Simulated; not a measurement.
# KLiW6: a trial structure relaxed

Aim: relax KLiW6 from this start, ZrTiF6 type (Fm-3m, No. 225), and see where it ends.

Computed with an electronic-structure code (DFT PBE, scalar-relativistic, plane waves, PAW, unless a step's input says otherwise).

**1. The starting structure**

It takes space group Fm-3m (No. 225, cubic). Conventional cell: a = 9.208 Å, b = 9.208 Å, c = 9.208 Å, α = 90.00°, β = 90.00°, γ = 90.00°. K (site symmetry m-3m) is surrounded by 6 W at 2.24 Å. Around Li (site symmetry m-3m) lie 6 W at 2.36 Å. W (site symmetry 4mm) has 1 K at 2.24 Å and 1 Li at 2.36 Å in its first shell of neighbours.

Coordinates:

```cif
data_structure
_symmetry_space_group_name_H-M 'Fm-3m'
_symmetry_Int_Tables_number 225
_cell_length_a 9.2075
_cell_length_b 9.2075
_cell_length_c 9.2075
_cell_angle_alpha 90.000
_cell_angle_beta 90.000
_cell_angle_gamma 90.000
_cell_volume 780.59
loop_
_atom_site_label
_atom_site_type_symbol
_atom_site_symmetry_multiplicity
_atom_site_Wyckoff_symbol
_atom_site_fract_x
_atom_site_fract_y
_atom_site_fract_z
_atom_site_occupancy
K1 K 4 a 0.00000 0.00000 0.00000 1
Li1 Li 4 b 0.50000 0.00000 0.00000 1
W1 W 24 e 0.50000 0.00000 0.74318 1
```

**2. A first look at the start**

File input.yaml:

```yaml
crystal:
  lattice:
    - [0.0, 4.603751391, 4.603751391]
    - [4.603751391, 0.0, 4.603751391]
    - [4.603751391, 4.603751391, 0.0]
  atoms:
    - { symbol: K, position: [0.0, 0.0, 0.0] }
    - { symbol: Li, position: [0.5, 0.5, 0.5] }
    - { symbol: W, position: [0.24318, 0.24318, 0.75682] }
    - { symbol: W, position: [0.75682, 0.75682, 0.24318] }
    - { symbol: W, position: [0.75682, 0.24318, 0.24318] }
    - { symbol: W, position: [0.24318, 0.75682, 0.75682] }
    - { symbol: W, position: [0.24318, 0.75682, 0.24318] }
    - { symbol: W, position: [0.75682, 0.24318, 0.75682] }
basis:
  ecutwfc: 420
kpoints:
  mp_grid: { grid: [4, 4, 4] }
hamiltonian:
  xc: pbe
scf:
  occupations: { method: gaussian, width: 0.1 }
  lower_state_search: "off"
output:
  forces: true
  stress: true
  eigenvalues: true
```

Started as:

```console
dft run input.yaml --threads 1 --pin off --max-ram 2560MiB --backend cpu --events-out ev --progress --plain --runs-dir out
```

Output (excerpt; [...] marks lines left out):

```text
Warning: RAYON_NUM_THREADS=1 ignored (pool sized by the plan → 1); use --threads N
[...]
Pseudopotentials: kind: paw
Pseudopotential: K, paw, valence charge 9, recommended cutoff 420 eV (normal), K.paw
Pseudopotential: Li, paw, valence charge 3, recommended cutoff 420 eV (normal), Li.paw
Pseudopotential: W, paw, valence charge 14, recommended cutoff 420 eV (normal), W.paw
Functional definition: PBE
[...]
Crystal: 8 atoms, lattice volume = 195.149 Å³
Basis set: ecut = 420 eV, 3839 PW (Γ), exchange–correlation on 90×90×90 points (8 copies of the dense FFT grid, shifted against one another)
Bands: 58, of which v1, the nominal top of the filled ones, is band 48 counted from 1 (47 counted from 0)
Symmetry: 48 space group operations
[...]
Entropy (-TS):   -0.090916 eV (-11.364 meV/atom)
Fermi energy:    10.316782 eV
[...]
--- Forces (eV/Å), atoms counted from 1 ---
  atom   1  K      0.00000000     0.00000000     0.00000000
  atom   2  Li     0.00000000    -0.00000000     0.00000000
  atom   3  W     -0.00000000    -0.00000000     1.88347148
  atom   4  W     -0.00000000     0.00000000    -1.88347148
  atom   5  W      1.88347148    -0.00000000     0.00000000
  atom   6  W     -1.88347148     0.00000000    -0.00000000
  atom   7  W      0.00000000     1.88347148     0.00000000
  atom   8  W     -0.00000000    -1.88347148     0.00000000
[...]
--- Stress (GPa, compression-positive) ---
      -11.602915      -0.000000       0.000000
        0.000000     -11.602915       0.000000
        0.000000       0.000000     -11.602915
  P = ⅓ Tr σ = -11.6029 GPa (-116.029 kbar)
--- Band table (eV; the first three rows and the last of 8) ---
[...]
```

Wall time 15 s (1 thread of AMD EPYC, shared host); peak memory 0.49 GiB.

Read-out: pressure -11.6 GPa, largest force 1.88 eV/Å, gap on this mesh none (metal). Stress or forces are large, so a loose relaxation on a coarse mesh comes first.

**3. Rough relaxation on the coarse mesh**

input.yaml, as its differences from that of step 2:

```diff
@@ -27 +27,6 @@
   eigenvalues: true
+relax:
+  adjacent_minimum: "off"
+  f_tol: 0.04
+  max_steps: 70
+  cell: { stress_tol: 0.4 }
```

Started as:

```console
dft run input.yaml --threads 1 --pin off --max-ram 2560MiB --backend cpu --events-out ev --progress --plain --runs-dir out
```

Output:

```text
Warning: RAYON_NUM_THREADS=1 ignored (pool sized by the plan → 1); use --threads N
Engine: dft, x86_64-unknown-linux-gnu
Pseudopotentials: kind: paw
Pseudopotential: K, paw, valence charge 9, recommended cutoff 420 eV (normal), K.paw
Pseudopotential: Li, paw, valence charge 3, recommended cutoff 420 eV (normal), Li.paw
Pseudopotential: W, paw, valence charge 14, recommended cutoff 420 eV (normal), W.paw
Functional definition: PBE
  parameter kappa = 0.804
  parameter beta = 0.06672455060314922
  exchange = pbe_x(kappa = kappa, mu = beta*pi^2/3)
  correlation = pbe_c(beta = beta)
Crystal: 8 atoms, lattice volume = 195.149 Å³
Basis set: ecut = 420 eV, 3839 PW (Γ), exchange–correlation on 90×90×90 points (8 copies of the dense FFT grid, shifted against one another)
Bands: 58, of which v1, the nominal top of the filled ones, is band 48 counted from 1 (47 counted from 0)
Symmetry: 48 space group operations
Space group: Fm-3m (ITA 225), of the structure as read, at distance tolerance 5.8e-5 Å
k-points: 8 of 64
Non-local potential: K, projectors of the file, l = 0: 3, l = 1: 2, l = 2: 2
Non-local potential: Li, projectors of the file, l = 0: 3, l = 1: 2, l = 2: 1
Non-local potential: W, projectors of the file, l = 0: 3, l = 1: 2, l = 2: 2, l = 3: 1
PAW form: soft (Blöchl's): semilocal exchange-correlation on the pseudo side does not see the compensation charge
PAW one-centre angular grid: K, 110 points (default); XC on 64 Gauss nodes
PAW one-centre angular grid: Li, 110 points (default); XC on 64 Gauss nodes
PAW one-centre angular grid: W, 590 points (default); XC on 64 Gauss nodes
Initial density: superposition of atomic densities (neutral atoms: chi_scale 0, normalization atom), corrected by the library's trained network
Initial wavefunctions: pseudopotential atomic-orbital guess
Functional: x = pbe(κ = 0.804, μ = 0.2195149727645171), c = pbe(β = 0.06672455060314922)
SCF iter   1: F=—  HF=-64017.720994 eV  |F-HF|=—  |Δ(HF+E_count)|=         —  Δρ=1.99e-2  dr2=3.75e-1  ethr=1.77e-3  ⟨swp⟩=6.1  Hψ=1882  notcnv=0
preconditioner: auto → LDOS  [metal: Δε(μ)=0.026 eV  Ē_g=4.563 eV  σ=0.100 eV  W_gap=0.14  n_scr=58 (ndim 8)  ℏωp=17.6 eV  f_vac=0.053  D(μ)=17.28/eV (n_scr^D=180)  β→1.0]
SCF iter   2: F=—  HF=-64017.691315 eV  |F-HF|=—  |Δ(HF+E_count)|=   2.97e-2  Δρ=6.74e-3  dr2=6.85e-2  ethr=3.91e-4  ⟨swp⟩=2.0  Hψ=778  notcnv=0  defer=11
SCF iter   3: F=—  HF=-64017.673489 eV  |F-HF|=—  |Δ(HF+E_count)|=   1.78e-2  Δρ=2.24e-3  dr2=1.42e-2  ethr=7.13e-5  ⟨swp⟩=2.0  Hψ=774  notcnv=0  defer=11
SCF iter   4: F=—  HF=-64017.672120 eV  |F-HF|=—  |Δ(HF+E_count)|=   1.37e-3  Δρ=1.01e-3  dr2=2.43e-3  ethr=1.48e-5  ⟨swp⟩=2.0  Hψ=627  notcnv=0  defer=11
SCF iter   5: F=—  HF=-64017.672011 eV  |F-HF|=—  |Δ(HF+E_count)|=   1.09e-4  Δρ=4.23e-4  dr2=7.65e-4  ethr=2.53e-6  ⟨swp⟩=2.0  Hψ=622  notcnv=0  defer=11
SCF iter   6: F=—  HF=-64017.671892 eV  |F-HF|=—  |Δ(HF+E_count)|=   1.19e-4  Δρ=1.08e-4  dr2=3.91e-5  ethr=7.97e-7  ⟨swp⟩=2.0  Hψ=617  notcnv=0  defer=11
SCF iter   7: F=—  HF=-64017.672084 eV  |F-HF|=—  |Δ(HF+E_count)|=   1.93e-4  Δρ=3.26e-5  dr2=3.63e-6  ethr=4.08e-8  ⟨swp⟩=2.0  Hψ=642  notcnv=0  defer=9
SCF iter   8: F=—  HF=-64017.672085 eV  |F-HF|=—  |Δ(HF+E_count)|=   3.67e-7  Δρ=7.46e-6  dr2=2.10e-7  ethr=3.79e-9  ⟨swp⟩=2.0  Hψ=604  notcnv=0  defer=9
SCF iter   9: F=-64017.672085 eV  HF=-64017.672085 eV  |F-HF|=4.02e-9  |Δ(HF+E_count)|=   2.29e-8  Δρ=2.12e-6  dr2=7.97e-9  ethr=1.04e-10  ⟨swp⟩=10.6  Hψ=1844  notcnv=0
SCF 1 converged in 9 iterations: F = -64017.672085 eV  dr2 = 7.97e-9
relax step   1: F+E_penalty+E_count = -64017.67208469 eV  Δ(F+E_penalty+E_count) = +0.000e0 eV  max|allowed force component| = 1.883e0 eV/Å  Δτ_max = 0.0000 Å  P = -11.603 GPa  Ω = 195.149 Å³  (9 SCF iters, dr2 threshold 1.00e-7 eV, accepted)
Crystal: 8 atoms, lattice volume = 167.969 Å³
Basis set: ecut = 420 eV, 3287 PW (Γ), exchange–correlation on 90×90×90 points (8 copies of the dense FFT grid, shifted against one another)
Initial density: handed on by an earlier stage of this run
Initial wavefunctions: those handed on with the density
iter 1 solved again at ethr=2.08e-3 eV; its pass at ethr=3.10e-3 eV (dr2=2.00e0 eV) is discarded
SCF iter   1: F=—  HF=-64021.014476 eV  |F-HF|=—  |Δ(HF+E_count)|=         —  Δρ=1.94e-2  dr2=2.01e0  ethr=2.08e-3  ⟨swp⟩=1.0  Hψ=2309  notcnv=0
preconditioner: auto → LDOS  [metal: Δε(μ)=0.057 eV  Ē_g=5.028 eV  σ=0.100 eV  W_gap=0.29  n_scr=58 (ndim 8)  ℏωp=19.0 eV  f_vac=0.020  D(μ)=17.35/eV (n_scr^D=258)  β→1.0]
SCF iter   2: F=—  HF=-64020.582172 eV  |F-HF|=—  |Δ(HF+E_count)|=   4.32e-1  Δρ=1.09e-2  dr2=1.37e-1  ethr=2.08e-3  ⟨swp⟩=2.2  Hψ=698  notcnv=0
SCF iter   3: F=—  HF=-64020.602773 eV  |F-HF|=—  |Δ(HF+E_count)|=   2.06e-2  Δρ=4.37e-3  dr2=8.63e-2  ethr=1.43e-4  ⟨swp⟩=2.0  Hψ=921  notcnv=0  defer=18
SCF iter   4: F=—  HF=-64020.586507 eV  |F-HF|=—  |Δ(HF+E_count)|=   1.63e-2  Δρ=1.42e-3  dr2=3.97e-3  ethr=8.98e-5  ⟨swp⟩=2.2  Hψ=744  notcnv=0  defer=18
SCF iter   5: F=—  HF=-64020.585958 eV  |F-HF|=—  |Δ(HF+E_count)|=   5.50e-4  Δρ=5.48e-4  dr2=1.02e-3  ethr=4.13e-6  ⟨swp⟩=2.1  Hψ=692  notcnv=0  defer=18
SCF iter   6: F=—  HF=-64020.585875 eV  |F-HF|=—  |Δ(HF+E_count)|=   8.26e-5  Δρ=3.13e-4  dr2=2.13e-4  ethr=1.06e-6  ⟨swp⟩=2.1  Hψ=582  notcnv=0  defer=18
SCF iter   7: F=—  HF=-64020.586040 eV  |F-HF|=—  |Δ(HF+E_count)|=   1.65e-4  Δρ=7.06e-5  dr2=1.19e-5  ethr=2.22e-7  ⟨swp⟩=2.0  Hψ=637  notcnv=0  defer=14
SCF iter   8: F=-64020.586039 eV  HF=-64020.586039 eV  |F-HF|=3.79e-7  |Δ(HF+E_count)|=   4.02e-7  Δρ=1.76e-5  dr2=6.21e-7  ethr=8.33e-10  ⟨swp⟩=10.2  Hψ=2251  notcnv=0
SCF 2 converged in 8 iterations: F = -64020.586039 eV  dr2 = 6.21e-7
relax step   2: F+E_penalty+E_count = -64020.58603883 eV  Δ(F+E_penalty+E_count) = -2.914e0 eV  max|allowed force component| = 1.910e0 eV/Å  Δτ_max = 0.1224 Å  P = -3.179 GPa  Ω = 167.969 Å³  energy of the carried Pulay correction = +5.092e-3 eV  (8 SCF iters, dr2 threshold 8.00e-7 eV, accepted)
Crystal: 8 atoms, lattice volume = 146.848 Å³
Basis set: ecut = 420 eV, 2837 PW (Γ), exchange–correlation on 90×90×90 points (8 copies of the dense FFT grid, shifted against one another)
SCF iter   1: F=—  HF=-64020.855664 eV  |F-HF|=—  |Δ(HF+E_count)|=         —  Δρ=4.18e-2  dr2=8.95e0  ethr=3.10e-3  ⟨swp⟩=9.2  Hψ=2032  notcnv=0
preconditioner: auto → LDOS  [insulator: Δε(μ)=0.205 eV  Ē_g=5.767 eV  σ=0.100 eV  W_gap=0.83  n_scr=50 (ndim 8)  ℏωp=20.3 eV  f_vac=0.011  D(μ)=4.97/eV (n_scr^D=26)  ε∞_Penn≈13.4  β→1.0]
SCF iter   2: F=—  HF=-64019.602952 eV  |F-HF|=—  |Δ(HF+E_count)|=    1.25e0  Δρ=2.60e-2  dr2=2.97e0  ethr=3.10e-3  ⟨swp⟩=3.4  Hψ=1108  notcnv=0  defer=29
SCF iter   3: F=—  HF=-64019.107722 eV  |F-HF|=—  |Δ(HF+E_count)|=   4.95e-1  Δρ=5.49e-3  dr2=1.57e-1  ethr=3.10e-3  ⟨swp⟩=3.0  Hψ=783  notcnv=0  defer=28
SCF iter   4: F=—  HF=-64019.079906 eV  |F-HF|=—  |Δ(HF+E_count)|=   2.78e-2  Δρ=1.19e-3  dr2=3.51e-3  ethr=1.63e-4  ⟨swp⟩=2.1  Hψ=633  notcnv=0  defer=24
SCF iter   5: F=—  HF=-64019.079601 eV  |F-HF|=—  |Δ(HF+E_count)|=   3.05e-4  Δρ=2.63e-4  dr2=6.84e-5  ethr=3.66e-6  ⟨swp⟩=2.0  Hψ=609  notcnv=0  defer=24
SCF iter   6: F=—  HF=-64019.079767 eV  |F-HF|=—  |Δ(HF+E_count)|=   1.66e-4  Δρ=5.91e-5  dr2=4.88e-6  ethr=7.12e-8  ⟨swp⟩=2.4  Hψ=795  notcnv=0  defer=24
SCF iter   7: F=-64019.079768 eV  HF=-64019.079768 eV  |F-HF|=4.56e-8  |Δ(HF+E_count)|=   8.58e-7  Δρ=1.31e-5  dr2=1.74e-7  ethr=8.33e-10  ⟨swp⟩=13.1  Hψ=2195  notcnv=0
SCF 3 converged in 7 iterations: F = -64019.079768 eV  dr2 = 1.74e-7
relax step   3: F+E_penalty+E_count = -64019.07976761 eV  Δ(F+E_penalty+E_count) = +1.506e0 eV  max|allowed force component| = 4.422e0 eV/Å  Δτ_max = 0.1955 Å  P = +28.810 GPa  Ω = 146.848 Å³  energy of the carried Pulay correction = +9.610e-3 eV  (7 SCF iters, dr2 threshold 8.00e-7 eV, rejected (line search))
[... 13 lines left out ...]
relax step   4: F+E_penalty+E_count = -64021.27674767 eV  Δ(F+E_penalty+E_count) = -6.907e-1 eV  max|allowed force component| = 1.064e0 eV/Å  Δτ_max = 0.0825 Å  P = -2.551 GPa  Ω = 169.714 Å³  energy of the carried Pulay correction = +4.742e-3 eV  (9 SCF iters, accepted)
[... 11 lines left out ...]
relax step   5: F+E_penalty+E_count = -64021.45577625 eV  Δ(F+E_penalty+E_count) = -1.790e-1 eV  max|allowed force component| = 6.251e-2 eV/Å  Δτ_max = 0.0578 Å  P = +0.758 GPa  Ω = 169.145 Å³  energy of the carried Pulay correction = +4.856e-3 eV  (7 SCF iters, dr2 threshold 8.00e-7 eV, accepted)
[... 8 lines left out ...]
relax step   6: F+E_penalty+E_count = -64021.45804696 eV  Δ(F+E_penalty+E_count) = -2.271e-3 eV  max|allowed force component| = 4.268e-3 eV/Å  Δτ_max = 0.0007 Å  P = +0.256 GPa  Ω = 169.875 Å³  energy of the carried Pulay correction = +4.710e-3 eV  (4 SCF iters, dr2 threshold 8.00e-7 eV, accepted)
Initial wavefunctions: pseudopotential atomic-orbital guess (no wavefunctions were taken with the density)
iter 1 solved again at ethr=1.20e-6 eV; its pass at ethr=3.10e-3 eV (dr2=1.15e-3 eV) is discarded
SCF iter   1: F=—  HF=-64021.453864 eV  |F-HF|=—  |Δ(HF+E_count)|=         —  Δρ=2.35e-4  dr2=1.31e-5  ethr=1.20e-6  ⟨swp⟩=3.6  Hψ=2892  notcnv=0
preconditioner: auto → LDOS  [metal: Δε(μ)=0.076 eV  Ē_g=5.067 eV  σ=0.100 eV  W_gap=0.41  n_scr=58 (ndim 8)  ℏωp=18.9 eV  f_vac=0.027  D(μ)=9.93/eV (n_scr^D=112)  β→1.0]
SCF iter   2: F=—  HF=-64021.453852 eV  |F-HF|=—  |Δ(HF+E_count)|=   1.18e-5  Δρ=2.49e-5  dr2=4.62e-7  ethr=1.36e-8  ⟨swp⟩=2.0  Hψ=846  notcnv=0
SCF iter   3: F=—  HF=-64021.454043 eV  |F-HF|=—  |Δ(HF+E_count)|=   1.91e-4  Δρ=7.34e-6  dr2=1.02e-7  ethr=4.81e-10  ⟨swp⟩=2.0  Hψ=848  notcnv=0
SCF iter   4: F=-64021.454043 eV  HF=-64021.454043 eV  |F-HF|=3.60e-9  |Δ(HF+E_count)|=   3.17e-8  Δρ=1.42e-6  dr2=5.02e-9  ethr=5.33e-12  ⟨swp⟩=6.0  Hψ=2128  notcnv=0
SCF 7 converged in 4 iterations: F = -64021.454043 eV  dr2 = 5.02e-9
relax step   7: F+E_penalty+E_count = -64021.45404301 eV  Δ(F+E_penalty+E_count) = +4.004e-3 eV  max|allowed force component| = 4.530e-3 eV/Å  Δτ_max = 0.0000 Å  P = +0.244 GPa  Ω = 169.875 Å³  stress off target by 2.44e-1 GPa  SCF on the basis re-selected at this cell (its energy is not comparable with the rows above)  (4 SCF iters)
basis re-selected at this cell: Δ(F+E_penalty+E_count) = +4.004e-3 eV, ΔP = -0.012 GPa vs the last step (what re-selecting the basis moved, of the pressure what is left beyond the Pulay correction that the steps carried, after the strain that the cell walked since its last selection, with what the two solves' SCF thresholds leave and, on support functions, any second-order correction that the steps lacked; it is no measure of the basis error at this ecutwfc). This SCF's stress stands 2.44e-1 GPa from its target on what of the cell is left free (relax.cell.stress_tol is 4.00e-1 GPa) and its largest allowed force component is 4.53e-3 eV/Å (relax.f_tol is 4.00e-2 eV/Å): within both
SCF converged after 4 iterations
Free energy (F): -64021.454043 eV
Harris-Foulkes:  -64021.454043 eV  (|F-HF|=3.60e-9)
Internal energy: -64021.404402 eV  (E = F + TS)
E sigma→0 (E₀):  -64021.429222 eV
Entropy (-TS):   -0.049641 eV (-6.205 meV/atom)
Fermi energy:    12.499868 eV
--- Per-component energies (eV) ---
  E_band       = -1381.784499
  E_kinetic    = 2970.371196
  E_local      = -7715.296286  (includes V_loc(G=0)·N_el)
  E_nonlocal   = 7.760104
  E_hartree    = 2872.011307
  E_xc         = -1731.864230
  E_vxc        = -1591.619947  (∫ρ·V_xc dr)
  E_paw        = -52182.845865  (= ΣΔE_a)
  E_vpaw       = -797.021045  (= ΣTr[D̂ρ^β])
  E_aug_tail   = -0.000372  (compensation charges beyond the density's cutoff)
  E_ewald      = -8241.540257
  E_smearing   = -0.049641  (= −TS)
  E_closure    = 0.000000  (closes the sum)
  Σ components = -64021.454043   (vs F -64021.454043, Δ=0.00e0)
--- Forces (eV/Å), atoms counted from 1 ---
  atom   1  K     -0.00000000    -0.00000000     0.00000000
  atom   2  Li    -0.00000000     0.00000000     0.00000000
  atom   3  W      0.00000000    -0.00000000     0.00452979
  atom   4  W      0.00000000     0.00000000    -0.00452979
  atom   5  W      0.00452979    -0.00000000     0.00000000
  atom   6  W     -0.00452979     0.00000000     0.00000000
  atom   7  W      0.00000000     0.00452979    -0.00000000
  atom   8  W     -0.00000000    -0.00452979     0.00000000
  max |Σ_I F_I| component: 1.10e-17 eV/Å
--- Stress (GPa, compression-positive) ---
        0.244229       0.000000       0.000000
        0.000000       0.244229       0.000000
        0.000000       0.000000       0.244229
  P = ⅓ Tr σ = 0.2442 GPa (2.442 kbar)
--- Band table (eV; the first three rows and the last of 8) ---
  k-point 0: bands = ["-61.4014", "-61.3578", "-61.3578", "-61.3578", "-61.3378", "-61.3378", "-33.4243", "-26.0605", "-25.9515", "-25.9515", "-25.9515", "-25.7351", "-25.7351", "-25.7351", "-25.5673", "-25.5673", "-25.5002", "-25.5002", "-25.5002", "-25.4218", "-25.4218", "-25.4218", "-25.3441", "-25.3441", "-25.3441", "-18.9647", "-3.2740", "-3.2740", "-3.2740", "6.7995", "8.8938", "8.8938", "8.8938", "9.1157", "9.1157", "9.1157", "9.9058", "10.1333", "10.1333", "10.5145", "11.8242", "11.8242", "11.8242", "12.7785", "12.7785", "12.9500", "12.9500", "12.9500", "13.1539", "13.1539", "13.1539", "14.3072", "14.3072", "14.3072", "14.6040", "14.6040", "15.7803", "15.7803"]
  k-point 1: bands = ["-61.3996", "-61.3596", "-61.3570", "-61.3570", "-61.3386", "-61.3386", "-33.4236", "-26.0654", "-25.9215", "-25.9192", "-25.9192", "-25.7230", "-25.7213", "-25.7213", "-25.5896", "-25.5896", "-25.5109", "-25.5109", "-25.4900", "-25.4653", "-25.4250", "-25.4250", "-25.3572", "-25.3572", "-25.3546", "-18.9589", "-3.2790", "-3.2504", "-3.2504", "7.2330", "8.5952", "8.8275", "8.8275", "9.4577", "9.5284", "9.5284", "10.1429", "10.3729", "10.3729", "10.7288", "11.6248", "11.6248", "11.9049", "12.1145", "12.1145", "12.2044", "12.4705", "12.4705", "13.0297", "13.2766", "13.7562", "13.7562", "13.9314", "13.9314", "14.5111", "14.5111", "14.6927", "14.6927"]
  k-point 2: bands = ["-61.3977", "-61.3616", "-61.3560", "-61.3560", "-61.3396", "-61.3396", "-33.4230", "-26.0698", "-25.8885", "-25.8789", "-25.8789", "-25.7082", "-25.7082", "-25.7025", "-25.6169", "-25.6169", "-25.5257", "-25.5257", "-25.5204", "-25.4778", "-25.4266", "-25.4266", "-25.3699", "-25.3699", "-25.3671", "-18.9530", "-3.2840", "-3.2267", "-3.2267", "7.9053", "8.4020", "8.7820", "8.7820", "9.7104", "10.1810", "10.2107", "10.2107", "10.9083", "10.9083", "11.0108", "11.0108", "11.0603", "11.1614", "11.4489", "11.4489", "12.2956", "12.2956", "12.3591", "12.4181", "12.8951", "13.0303", "13.0303", "13.9129", "13.9129", "14.1434", "14.3419", "14.3419", "15.0786"]
  k-point 7: bands = ["-61.3965", "-61.3583", "-61.3579", "-61.3579", "-61.3410", "-61.3390", "-33.4227", "-25.9788", "-25.9020", "-25.9020", "-25.8535", "-25.7089", "-25.7089", "-25.7038", "-25.6760", "-25.6082", "-25.5116", "-25.5116", "-25.5004", "-25.4679", "-25.4679", "-25.4482", "-25.4002", "-25.3695", "-25.3695", "-18.9445", "-3.2451", "-3.2451", "-3.2450", "8.5402", "8.6650", "8.9733", "8.9733", "9.9185", "9.9185", "10.1883", "10.5473", "10.6451", "10.6516", "10.6516", "10.8472", "11.4175", "11.4175", "11.7099", "11.8009", "11.8595", "11.8595", "12.1177", "12.2056", "12.8032", "12.9319", "13.6781", "13.6781", "13.8332", "13.9193", "14.3167", "14.3991", "14.3991"]
--- Relaxed structure (6 steps of the walk, 5 accepted, 1 SCFs on fresh bases) ---
  F+E_penalty+E_count = -64021.45404301 eV   max|allowed force component| = 4.530e-3 eV/Å   (the final SCF, on the basis selected at the relaxed cell)
  cell:  # Å, volume = 169.8752 Å³
    - [1.0891357719609669e-33, 4.395753571804669, 4.395753571804669]
    - [4.395753571804669, 1.0047436728070645e-33, 4.395753571804669]
    - [4.395753571804669, 4.395753571804669, 3.2323766333681395e-34]
  atoms:
    - { symbol: K, position: [2.260839035793378e-18, -3.851859888774472e-33, -7.536130119311246e-19] }
    - { symbol: Li, position: [0.5, 0.5, 0.5] }
    - { symbol: W, position: [0.27163565540925544, 0.27163565540925544, 0.7283643445907448] }
    - { symbol: W, position: [0.7283643445907445, 0.7283643445907445, 0.2716356554092557] }
    - { symbol: W, position: [0.7283643445907448, 0.27163565540925544, 0.2716356554092555] }
    - { symbol: W, position: [0.2716356554092557, 0.7283643445907445, 0.7283643445907445] }
    - { symbol: W, position: [0.27163565540925544, 0.7283643445907448, 0.2716356554092555] }
    - { symbol: W, position: [0.7283643445907445, 0.2716356554092557, 0.7283643445907445] }
```

It took 99 s on 1 thread of AMD EPYC, shared host; peak memory 0.52 GiB.

Step by step:

| step | energy from step 1 (eV/cell) | largest force component (eV/Å) | pressure (GPa) | volume (Å³) |
| --- | --- | --- | --- | --- |
| 1 | 0.0000 | 1.8835 | -11.60 | 195.15 |
| 2 | -2.9140 | 1.9100 | -3.18 | 167.97 |
| 3 | -1.4077 | 4.4223 | 28.81 | 146.85 |
| 4 | -3.6047 | 1.0635 | -2.55 | 169.71 |
| 5 | -3.7837 | 0.0625 | 0.76 | 169.14 |
| 6 | -3.7860 | 0.0043 | 0.26 | 169.88 |
| 7 | -3.7820 | 0.0045 | 0.24 | 169.88 |

Step 1 is the start. Step 7 repeats the geometry before it on a plane-wave basis chosen anew for that cell, so its energy need not be comparable with the rows above. Step 3 was tried and not accepted.

Lengths and angles in the start's conventional setting:

|  | before | after | change |
| --- | --- | --- | --- |
| a (Å) | 9.208 | 8.792 | -4.5 % |
| b (Å) | 9.208 | 8.792 | -4.5 % |
| c (Å) | 9.208 | 8.792 | -4.5 % |
| volume (Å³/atom) | 24.39 | 21.23 | -13.0 % |
| shortest distance (Å) | 2.239 | 2.008 | -10.3 % |
| space group (0.01 Å) | Fm-3m | Fm-3m | same |

Forces and stress were held to the start's 48 operations: a distortion of lower symmetry was not tested.

[end of part 1 of 2]
